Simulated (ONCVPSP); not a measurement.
# Pseudopotential generation for titanium: ONCV, PBEsol

Aim: build the potential from the settings below, then test how well it stands in for the atom: other configurations, scattering, ghost states and the plane-wave cutoff that it needs.

Method: ONCVPSP 4.0.1.1 (patched build), PBEsol, scalar-relativistic.

## Step 1: The atom and the settings

Typed settings, in words:

| Item | Value |
| --- | --- |
| element | titanium (Ti, Z = 22) |
| type | optimised norm-conserving Vanderbilt (ONCV) |
| frozen core | [Ne] |
| valence charge | 12 |
| reference configuration | 3s2 3p6 3d2 4s2 |
| partial waves | 3s+4s: rc 1.50 bohr, ncon 4, nbas 9, qcut 7.4 1/bohr, 3 projectors, debl 3.1 Ha; 3p: rc 1.15 bohr, ncon 4, nbas 9, qcut 7.3 1/bohr, 3 projectors, debl 0.8 Ha; 3d: rc 1.30 bohr, ncon 4, nbas 7, qcut 7.1 1/bohr, 2 projectors, debl 1 Ha |
| local potential | polynomial inside 0.90 bohr (lpopt 5, dvloc0 6 Ha) |
| core correction | Teter function, fcfact 4.25, rcfact 1.5 |

An earlier all-electron run gives the scale for the radii.

All-electron outer shells of the reference configuration (PBEsol, scalar-relativistic, ld1.x):

```tsv
shell	level (eV)	outermost node (bohr)	outermost maximum (bohr)
2p	-443.92	–	0.22
3s	-62.45	0.40	0.87
3p	-38.77	0.37	0.90
4s	-4.48	1.24	2.92
3d	-4.27	–	0.98
4p	-1.45	1.39	3.80
```

## Step 2: Generation

File Ti.dat:

```
# ATOM AND REFERENCE CONFIGURATION
# atsym  z   nc   nv     iexc    psfile
  Ti 22.00    3    4  -116133      upf
#
#   n    l    f
    1    0    2.00
    2    0    2.00
    2    1    6.00
    3    0    2.00
    3    1    6.00
    3    2    2.00
    4    0    2.00
#
# PSEUDOPOTENTIAL AND OPTIMIZATION
# lmax
    2
#
#   l,   rc,      ep,       ncon, nbas, qcut
    0    1.50    0.00    4    9    7.40
    1    1.15    0.00    4    9    7.30
    2    1.30    0.00    4    7    7.10
#
# LOCAL POTENTIAL
# lloc, lpopt,  rc(5),   dvloc0
    4    5    0.90    6.00
#
# VANDERBILT-KLEINMAN-BYLANDER PROJECTORs
# l, nproj, debl
    0    3    3.10
    1    3    0.80
    2    2    1.00
#
# MODEL CORE CHARGE
# icmod, fcfact, rcfact
    3    4.25    1.50
#
# LOG DERIVATIVE ANALYSIS
# epsh1, epsh2, depsh
   -4.00    5.00    0.02
#
# OUTPUT GRID
# rlmax, drl
    6.00    0.01
#
# TEST CONFIGURATIONS
# ncnf
    4
# nvcnf
#   n    l    f
    4
    3    0    2.00
    3    1    6.00
    3    2    2.00
    4    0    1.00
#
    4
    3    0    2.00
    3    1    6.00
    3    2    2.00
    4    0    0.00
#
    4
    3    0    2.00
    3    1    6.00
    3    2    1.00
    4    0    0.00
#
    4
    3    0    2.00
    3    1    6.00
    3    2    0.00
    4    0    0.00
#
```

The run is started by

```console
oncvpsp.x < Ti.dat > Ti.out
```

The output, Ti.out (without the consistency checks and plot data):

```text
ONCVPSP  (Optimized Norm-Conservinng Vanderbilt PSeudopotential)
scalar-relativistic version 4.0.1.1, modified

#   n    l    f        energy (Ha)
    1    0    2.00    -1.7870837E+02
    2    0    2.00    -1.9706112E+01
    2    1    6.00    -1.6313820E+01
    3    0    2.00    -2.2950260E+00
    3    1    6.00    -1.4249552E+00
    3    2    2.00    -1.5712130E-01
    4    0    2.00    -1.6453684E-01

Reference configufation results
  iterations    25
  all-electron total energy (Ha)   -8.52599170D+02

Begin loop to  construct optimized pseudo wave functions
and semi-local pseudopoentials for all angular momenta

   Wellstate for l =  0  n =  6
     eigenvalue =   2.9355
     asymptotic potential =   3.4355
     half-point radius =  3.6043

Calculating optimized projector #   1

 for l=   0

    Fraction of norm inside rc  0.899305
    Optimizing pswf for qcut=   7.39 a_B^-1,  ecut=  27.30 Ha
    Residual kinetic energy error=  1.52D-05 Ha

    Energy error per electron        Cutoff
         Ha          eV             Ha
         0.01000     0.27211       14.24
         0.00100     0.02721       19.93
         0.00010     0.00272       23.97
         0.00001     0.00027       33.82

Calculating optimized projector #   2

 for l=   0

    Fraction of norm inside rc  0.036209
    Optimizing pswf for qcut=   7.39 a_B^-1,  ecut=  27.30 Ha
    Residual kinetic energy error=  6.32D-06 Ha

    Energy error per electron        Cutoff
         Ha          eV             Ha
         0.01000     0.27211        4.72
         0.00100     0.02721       16.62
         0.00010     0.00272       22.14
         0.00001     0.00027       26.58

Calculating optimized projector #   3

 for l=   0

    Fraction of norm inside rc  0.074778
    Optimizing pswf for qcut=   7.39 a_B^-1,  ecut=  27.30 Ha
    Residual kinetic energy error=  8.85D-05 Ha

    Energy error per electron        Cutoff
         Ha          eV             Ha
         0.01000     0.27211       15.10
         0.00100     0.02721       22.11
         0.00010     0.00272       27.07
         0.00001     0.00027       43.69

WARNING wellstate: negative energy specified for n= 4 l=  1
WARNING scattering state with energy  0.25000000
WARNING will be used for the first projector

   Wellstate for l =  1  n =  4
     eigenvalue =   0.2500
     asymptotic potential =   0.7500
     half-point radius =  3.6725

   Wellstate for l =  1  n =  5
     eigenvalue =   1.0500
     asymptotic potential =   1.5500
     half-point radius =  4.3864

Calculating optimized projector #   1

 for l=   1

    Fraction of norm inside rc  0.614655
    Optimizing pswf for qcut=   7.31 a_B^-1,  ecut=  26.70 Ha
    Residual kinetic energy error=  1.44D-04 Ha

    Energy error per electron        Cutoff
         Ha          eV             Ha
         0.01000     0.27211       14.70
         0.00100     0.02721       18.98
         0.00010     0.00272       47.66
         0.00001     0.00027      194.10

Calculating optimized projector #   2

 for l=   1

    Fraction of norm inside rc  0.067908
    Optimizing pswf for qcut=   7.31 a_B^-1,  ecut=  26.70 Ha
    Residual kinetic energy error=  3.17D-05 Ha

    Energy error per electron        Cutoff
         Ha          eV             Ha
         0.01000     0.27211       12.18
         0.00100     0.02721       16.79
         0.00010     0.00272       20.84
         0.00001     0.00027       53.20

Calculating optimized projector #   3

 for l=   1

    Fraction of norm inside rc  0.048596
    Optimizing pswf for qcut=   7.31 a_B^-1,  ecut=  26.70 Ha
    Residual kinetic energy error=  3.60D-05 Ha

    Energy error per electron        Cutoff
         Ha          eV             Ha
         0.01000     0.27211       12.45
         0.00100     0.02721       17.06
         0.00010     0.00272       21.13
         0.00001     0.00027       54.67

   Wellstate for l =  2  n =  4
     eigenvalue =   0.8429
     asymptotic potential =   1.3429
     half-point radius =  3.4048

Calculating optimized projector #   1

 for l=   2

    Fraction of norm inside rc  0.463977
    Optimizing pswf for qcut=   7.09 a_B^-1,  ecut=  25.11 Ha
    Residual kinetic energy error=  3.07D-02 Ha

    Energy error per electron        Cutoff
         Ha          eV             Ha
         0.01000     0.27211       44.75
         0.00100     0.02721       94.79
         0.00010     0.00272      110.51
         0.00001     0.00027      164.72

Calculating optimized projector #   2

 for l=   2

    Fraction of norm inside rc  0.155982
    Optimizing pswf for qcut=   7.09 a_B^-1,  ecut=  25.11 Ha
    Residual kinetic energy error=  2.33D-02 Ha

    Energy error per electron        Cutoff
         Ha          eV             Ha
         0.01000     0.27211       28.12
         0.00100     0.02721       53.16
         0.00010     0.00272      128.98
         0.00001     0.00027      152.53

Construct Vanderbilt / Kleinmman-Bylander projectors

B matrix Hermiticity error, ll=   0
   1   2    1.3779E-04
   1   3    4.1922E-04
   2   3   -8.2465E-05

  Orthonormal projector coefficients  1.2795E+01  3.4423E+00  7.2371E-01

B matrix Hermiticity error, ll=   1
   1   2    1.4741E-04
   1   3   -2.0078E-04
   2   3    2.6809E-05

  Orthonormal projector coefficients  7.2660E+01  3.1954E+00  9.2628E-01

B matrix Hermiticity error, ll=   2
   1   2    7.7973E-05

  Orthonormal projector coefficients -2.2219E+01 -4.1772E+00

Model core correction analysis
  based on d2Exc/dn_idn_j

d2excae - all-electron derivatives

   -4.104745D-02   -3.767972D-02   -2.442800D-02   -2.212839D-03
   -3.768013D-02   -3.577500D-02   -2.458353D-02   -2.826330D-03
   -2.442862D-02   -2.458383D-02   -2.294309D-02   -1.026415D-02
   -2.212758D-03   -2.826109D-03   -1.026058D-02   -2.986404D-02

d2excps - pseudofunction derivatives with no core correction

   -4.560582D-02   -3.992595D-02   -2.635458D-02   -2.648264D-03
   -3.992654D-02   -3.809325D-02   -2.703378D-02   -2.983917D-03
   -2.635505D-02   -2.703410D-02   -2.450248D-02   -1.032712D-02
   -2.648464D-03   -2.983705D-03   -1.032356D-02   -2.989868D-02

rms 2nd derivative error    1.912871E-03

rmatch, rhocmatch    0.5357   16.4010

Teter function model core charge with specified parameters

d2excps - pseudofunction derivatives with core correction

   -3.719811D-02   -3.533880D-02   -2.440484D-02   -2.004414D-03
   -3.533879D-02   -3.478755D-02   -2.552263D-02   -2.640793D-03
   -2.440511D-02   -2.552286D-02   -2.379961D-02   -1.017966D-02
   -2.004279D-03   -2.640551D-03   -1.017609D-02   -2.985038D-02

rms 2nd derivative error    1.356072E-03

Pseudoatom total energy  -58.293596

Diagnostic tests using Vanderbilt-Kleinman-Bylander pseudopotentials
  1 or more projectors used as specified by nproj input data

   l    rcore       rmatch      e in        delta e   norm test  slope test

   0   1.5079937   1.5537797  -2.2950260  -0.0000003   1.0001193   1.0001193
   0   1.5079937   1.5537797  -0.1645368   0.0000031   1.0000395   1.0000339
   0   1.5079937   1.5537797   2.9354632   0.0000903   1.0002703   1.0002703

   1   1.1521006   1.1870809  -1.4249552  -0.0000184   1.0001039   1.0001395
   1   1.1521006   1.1870809   0.2500000   0.0000043   1.0002598   1.0002598
   1   1.1521006   1.1870809   1.0500000   0.0000075   1.0003116   1.0003116

   2   1.3063153   1.3459778  -0.1571213   0.0000044   1.0000592   1.0000537
   2   1.3063153   1.3459778   0.8428787  -0.0000010   1.0001819   1.0001819

 Testing for bound ghosts
   n   l    E NL Schr. Eq   E Basis Diag.   E Cutoff

   1   0       -2.295026       -2.295020    197.26
   2   0       -0.164534       -0.031542    197.26

   2   1       -1.424974       -1.422736    376.29

   3   2       -0.157117       -0.132774    150.84

 Testing for highly-localized positive-energy ghosts
       l    <radius>/rc     E Basis Diag.   E Cutoff

       0        0.989247       19.180313    197.26  WARNING - GHOST(+)

       1        0.305086      279.689607    376.29  WARNING - GHOST(+)

Test configuration 0

   n   l     f        eae           eps        diff
   1   0  2.0000 -178.70836883
   2   0  2.0000  -19.70611200
   2   1  6.0000  -16.31382009
   3   0  2.0000   -2.29502604   -2.29502634   -2.99D-07
   3   1  6.0000   -1.42495524   -1.42497362   -1.84D-05
   3   2  2.0000   -0.15712130   -0.15711688    4.43D-06
   4   0  2.0000   -0.16453684   -0.16453372    3.12D-06

    Total energies and differences
      AE_ref= -8.52599170D+02  AE_tst= -8.52599170D+02  dif=  0.00D+00
      PS_ref= -5.82935959D+01  PS_tst= -5.82935959D+01  dif=  9.95D-14
      PSP excitation error= -9.95D-14

Test configuration 1

   n   l     f        eae           eps        diff
   1   0  2.0000 -178.98008383
   2   0  2.0000  -19.97235531
   2   1  6.0000  -16.58053709
   3   0  2.0000   -2.56309153   -2.56343990   -3.48D-04
   3   1  6.0000   -1.69321455   -1.69338853   -1.74D-04
   3   2  2.0000   -0.41841945   -0.41853098   -1.12D-04
   4   0  1.0000   -0.38038838   -0.38038313    5.25D-06

    Total energies and differences
      AE_ref= -8.52599170D+02  AE_tst= -8.52328722D+02  dif=  2.70D-01
      PS_ref= -5.82935959D+01  PS_tst= -5.80231340D+01  dif=  2.70D-01
      PSP excitation error= -1.48D-05

Test configuration 2

   n   l     f        eae           eps        diff
   1   0  2.0000 -179.30288400
   2   0  2.0000  -20.28745678
   2   1  6.0000  -16.89629159
   3   0  2.0000   -2.87844081   -2.87945977   -1.02D-03
   3   1  6.0000   -2.00796049   -2.00845817   -4.98D-04
   3   2  2.0000   -0.72114731   -0.72148138   -3.34D-04

    Total energies and differences
      AE_ref= -8.52599170D+02  AE_tst= -8.51833664D+02  dif=  7.66D-01
      PS_ref= -5.82935959D+01  PS_tst= -5.75280373D+01  dif=  7.66D-01
      PSP excitation error= -5.34D-05

Test configuration 3

   n   l     f        eae           eps        diff
   1   0  2.0000 -179.93830281
   2   0  2.0000  -20.95361452
   2   1  6.0000  -17.55979404
   3   0  2.0000   -3.48516892   -3.48536424   -1.95D-04
   3   1  6.0000   -2.60221160   -2.60129801    9.14D-04
   3   2  1.0000   -1.27317306   -1.27056140    2.61D-03

    Total energies and differences
      AE_ref= -8.52599170D+02  AE_tst= -8.50845241D+02  dif=  1.75D+00
      PS_ref= -5.82935959D+01  PS_tst= -5.65403733D+01  dif=  1.75D+00
      PSP excitation error=  7.06D-04

Test configuration 4

psatom: WARNING lschvkbb convergence error n,l,iter=   3   2   3
ea(ii),et,emin,emax -1.571169E-01 -1.728286E-01 -1.728286E-01 -1.728286E-01
run_config: WARNING for fully non-local PS atom, stg. 1
 WARNING no output for configuration 5
```

Wall time 6 s (1 thread of Neoverse-V1, shared host).

The projector energies used in the p channel were -1.425, 0.250, 1.050 Ha; the program set a typed value aside.

All-electron and pseudo partial waves u(r) = r·R(r), from the program's wave files:

| r (bohr) | 3s AE | 3s PS | 3d AE | 3d PS |
| --- | --- | --- | --- | --- |
| 0.075 | 0.1289 | 0.1095 | 0.0156 | 0.0026 |
| 0.150 | -0.4054 | 0.2202 | 0.0785 | 0.0197 |
| 0.225 | -0.5813 | 0.3326 | 0.1756 | 0.0600 |
| 0.300 | -0.4300 | 0.4463 | 0.2857 | 0.1258 |
| 0.375 | -0.1187 | 0.5594 | 0.3935 | 0.2146 |
| 0.450 | 0.2268 | 0.6690 | 0.4903 | 0.3230 |
| 0.525 | 0.5361 | 0.7714 | 0.5723 | 0.4464 |
| 0.600 | 0.7802 | 0.8622 | 0.6388 | 0.5759 |
| 0.675 | 0.9515 | 0.9369 | 0.6897 | 0.6963 |
| 0.750 | 1.0559 | 0.9919 | 0.7262 | 0.7892 |
| 0.825 | 1.1039 | 1.0247 | 0.7501 | 0.8408 |
| 0.900 | 1.1080 | 1.0344 | 0.7633 | 0.8497 |
| 0.975 | 1.0797 | 1.0219 | 0.7676 | 0.8282 |
| 1.050 | 1.0289 | 0.9895 | 0.7650 | 0.7954 |
| 1.125 | 0.9638 | 0.9408 | 0.7568 | 0.7664 |
| 1.200 | 0.8907 | 0.8794 | 0.7443 | 0.7456 |
| 1.275 | 0.8141 | 0.8099 | 0.7286 | 0.7285 |
| 1.350 | 0.7376 | 0.7365 | 0.7105 | 0.7105 |
| 1.425 | 0.6633 | 0.6631 | 0.6908 | 0.6908 |
| 1.500 | 0.5928 | 0.5928 | 0.6700 | 0.6699 |
| 1.575 | 0.5271 | 0.5270 | 0.6484 | 0.6484 |
| 1.650 | 0.4666 | 0.4665 | 0.6266 | 0.6266 |
| 1.725 | 0.4115 | 0.4114 | 0.6047 | 0.6047 |
| 1.800 | 0.3617 | 0.3617 | 0.5830 | 0.5830 |
| 1.875 | 0.3171 | 0.3170 | 0.5616 | 0.5616 |
| 1.950 | 0.2773 | 0.2772 | 0.5407 | 0.5407 |

Densities times 4π (e/bohr³); a dash where the program caps the true core:

```csv
r (bohr),pseudo valence,true core,model core
0.075,5.017,–,67.8
0.225,8.128,–,54.3
0.375,12.61,–,34.48
0.525,15.96,18.78,16.98
0.675,16.57,2.881,6.204
0.825,14.17,0.4293,1.546
0.975,10.24,0.06314,0.2136
1.125,6.594,0.009329,0.007234
1.275,4.054,0.001395,0.000987
1.425,2.445,0.0002094,0.0008914
1.575,1.484,3.178e-05,1.8e-05
1.725,0.9267,4.868e-06,6.126e-05
1.875,0.6055,7.587e-07,2.856e-05
```

## Step 3: The configuration tests of the same run

1 test gave no usable energy difference (3s2 3p6 3d0 4s0).

The tests as a table, with energies relative to 3s2 3p6 3d2 4s2.

| valence configuration | charge | ΔE all-electron (eV) | error AE − PS (meV) |
| --- | --- | --- | --- |
| 3s2 3p6 3d2 4s1 | +1 | 7.359 | -0.4 |
| 3s2 3p6 3d2 4s0 | +2 | 20.830 | -1.5 |
| 3s2 3p6 3d1 4s0 | +3 | 47.727 | +19 |

## Step 4: Logarithmic derivatives

Taken from the files of the generation run. The phase is arctan(r·R′/R) of the radial function R, unwrapped, with energies in Ha. A pole is an energy at which the radial function vanishes at the test radius. The pseudo phase is shifted by a multiple of π to meet the all-electron one at the reference energy. Levels narrower than the energy grid can be missing from the poles. The last column is the largest difference on the grid between −0.5 and +0.5 Ha.

```tsv
channel	radius (bohr)	reference (Ha)	poles AE	poles PS	window around the reference with phases within 0.05 rad (Ha)	largest difference near zero (rad)
s	1.53	-0.16	-1.57	-1.57	the whole range	0.000
p	1.17	-1.42	1.56	1.56	the whole range	0.000
d	1.32	-0.16	1.54	1.54	below 4.9	0.000
```

Phases (rad) along the scan:

```csv
E (Ha),s AE,s PS,d AE,d PS
-3.98,0.988,0.988,1.174,1.174
-3.50,0.706,0.706,1.130,1.130
-3.02,-0.106,-0.106,1.070,1.069
-2.54,-1.060,-1.060,0.982,0.982
-2.06,-1.413,-1.413,0.844,0.844
-1.58,-1.569,-1.569,0.604,0.604
-1.10,-1.667,-1.667,0.157,0.157
-0.62,-1.745,-1.745,-0.485,-0.485
-0.14,-1.822,-1.822,-0.980,-0.980
0.34,-1.913,-1.913,-1.255,-1.255
0.82,-2.037,-2.037,-1.417,-1.417
1.30,-2.233,-2.233,-1.526,-1.526
1.78,-2.587,-2.587,-1.611,-1.611
2.26,-3.183,-3.183,-1.688,-1.688
2.74,-3.769,-3.769,-1.766,-1.767
3.22,-4.112,-4.112,-1.858,-1.859
3.70,-4.298,-4.298,-1.981,-1.985
4.18,-4.410,-4.410,-2.173,-2.184
4.66,-4.484,-4.484,-2.513,-2.545
```

## Step 5: Plane-wave cutoff and ghosts

From the same output: the cutoffs (Ha) at which the residual kinetic energy of the hardest occupied pseudo-wave falls to 1 and 0.1 mHa per electron are 95 Ha and 111 Ha.

The program's own ghost test: no bound ghost flagged; GHOST(+) flagged for s at 521.9 eV, p at 7610.7 eV.

Cutoff (Ha) at which the first wave of each channel reaches a given error (Ha per electron):

| error | s | p | d |
| --- | --- | --- | --- |
| 1.0e-02 | 14.2 | 14.7 | 44.7 |
| 3.2e-03 | 17.4 | 16.9 | 83.1 |
| 1.0e-03 | 19.9 | 19.0 | 94.8 |
| 3.2e-04 | 22.1 | 21.0 | 102.6 |
| 1.0e-04 | 24.0 | 47.7 | 110.5 |
| 3.2e-05 | 26.2 | 136.9 | 137.6 |
| 1.0e-05 | 33.8 | 194.1 | 164.7 |

## Step 6: Summary of results

```
                                                quantity                                           value
  cutoffs for 1 and 0.1 mHa per electron, occupied waves                                95 Ha and 111 Ha
                                            bound ghosts                                      none found
                                          GHOST(+) flags                       s at 522 eV, p at 7611 eV
                            largest test error (AE − PS)  +19 meV, for 3s2 3p6 3d1 4s0 (1 test unsolved)
largest phase difference near zero energy, channels read                                       0.000 rad
 rms error of d²Exc/dn², without and with the model core                               1.91 and 1.36 mHa
                 projector energies reset by the program                      p: -1.425, 0.250, 1.050 Ha
```

In words: The worst unpolarised test, 3s2 3p6 3d1 4s0, is off by 19 meV on 47.7 eV; by total energies transferability rates as good where solved. Of the tests 1 gave no usable energy difference, which is a warning in itself. It counts as very hard, with 95 Ha needed at the looser tolerance. At the looser tolerance the 3d wave is the slowest; 3s needs 20 Ha. The program's ghost test flags no bound state. Near zero energy the phases of the channels with partial waves agree within 0.001 rad. The program also flags highly localised states, GHOST(+) (s, p). All of this concerns the isolated atom, not yet a solid.
